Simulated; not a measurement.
# BaCaGe2: a trial structure relaxed

Where does this trial cell of BaCaGe2 go when cell and atoms are let free?

Program: an electronic-structure code. Level of theory: DFT PBE, scalar-relativistic, plane waves, PAW. These are calculated values, not measurements.

## (1) The starting structure

Symmetry: P4/mmm, No. 123, tetragonal system. Conventional cell: a = 4.570 Å, b = 4.570 Å, c = 5.175 Å, α = 90.00°, β = 90.00°, γ = 90.00°. Ba (site symmetry 4/mmm) is surrounded by 2 Ca at 2.59 Å. Ca (site symmetry 4/mmm) has 2 Ba at 2.59 Å as nearest neighbours. Ge (site symmetry 4mm) has 1 Ge at 2.20 Å as nearest neighbours.

Coordinates:

```cif
data_structure
_symmetry_space_group_name_H-M 'P4/mmm'
_symmetry_Int_Tables_number 123
_cell_length_a 4.5697
_cell_length_b 4.5697
_cell_length_c 5.1753
_cell_angle_alpha 90.000
_cell_angle_beta 90.000
_cell_angle_gamma 90.000
_cell_volume 108.07
loop_
_atom_site_label
_atom_site_type_symbol
_atom_site_symmetry_multiplicity
_atom_site_Wyckoff_symbol
_atom_site_fract_x
_atom_site_fract_y
_atom_site_fract_z
_atom_site_occupancy
Ba1 Ba 1 a 0.00000 0.00000 0.00000 1
Ca1 Ca 1 b 0.00000 0.00000 0.50000 1
Ge1 Ge 2 h 0.50000 0.50000 0.28745 1
```

A structure generator made this guess: Ca between sheets of the CeSi2 type, stage 1 (P4/mmm, No. 123). Its size is a rough estimate.

## (2) A first look at the guess

File input.yaml:

```yaml
crystal:
  lattice:
    - [4.56967682, 0.0, 0.0]
    - [0.0, 4.56967682, 0.0]
    - [0.0, 0.0, 5.17534341]
  atoms:
    - { symbol: Ba, position: [0.0, 0.0, 0.0] }
    - { symbol: Ca, position: [0.0, 0.0, 0.5] }
    - { symbol: Ge, position: [0.5, 0.5, 0.28745372] }
    - { symbol: Ge, position: [0.5, 0.5, 0.71254628] }
basis:
  ecutwfc: 420
kpoints:
  mp_grid: { grid: [4, 4, 4] }
hamiltonian:
  xc: pbe
scf:
  occupations: { method: gaussian, width: 0.1 }
  lower_state_search: "off"
output:
  forces: true
  stress: true
  eigenvalues: true
```

On the command line:

```bash
> dft run input.yaml --threads 1 --pin off --max-ram 2048MiB --backend cpu --events-out ev --progress --plain --runs-dir out
```

Standard output, cut to the lines that bear on the results:

```text
Warning: RAYON_NUM_THREADS=1 ignored (pool sized by the plan → 1); use --threads N
[...]
Pseudopotentials: kind: paw
Pseudopotential: Ba, paw, valence charge 10, recommended cutoff 420 eV (normal), Ba.paw
Pseudopotential: Ca, paw, valence charge 10, recommended cutoff 420 eV (normal), Ca.paw
Pseudopotential: Ge, paw, valence charge 14, recommended cutoff 420 eV (normal), Ge.paw
Functional definition: PBE
[...]
Crystal: 4 atoms, lattice volume = 108.071 Å³
Basis set: ecut = 420 eV, 2129 PW (Γ), exchange–correlation on 64×64×72 points (8 copies of the dense FFT grid, shifted against one another)
Bands: 29, of which v1, the nominal top of the filled ones, is band 24 counted from 1 (23 counted from 0)
[...]
SCF converged after 8 iterations
Free energy (F): -16354.768783 eV
[...]
E sigma→0 (E₀):  -16354.762258 eV
Entropy (-TS):   -0.013051 eV (-3.263 meV/atom)
Fermi energy:    9.267725 eV
[...]
--- Forces (eV/Å), atoms counted from 1 ---
  atom   1  Ba     0.00000000    -0.00000000     0.00000000
  atom   2  Ca    -0.00000000    -0.00000000     0.00000000
  atom   3  Ge     0.00000000     0.00000000    -3.27342547
  atom   4  Ge     0.00000000     0.00000000     3.27342547
[...]
--- Stress (GPa, compression-positive) ---
       -8.489446       0.000000       0.000000
        0.000000      -8.489446       0.000000
        0.000000       0.000000      34.319770
  P = ⅓ Tr σ = 5.7803 GPa (57.803 kbar)
--- Band table (eV; the first three rows and the last of 18) ---
[...]
```

Run time: 3.2 s. Hardware: 1 thread of Arm Neoverse V2, shared host; peak memory 0.37 GiB.

From the probe: pressure 5.8 GPa, largest force 3.27 eV/Å, gap on this mesh none (metal). A guess like this is first relaxed loosely on the coarse mesh.

(Continued in part 2 of 4.)
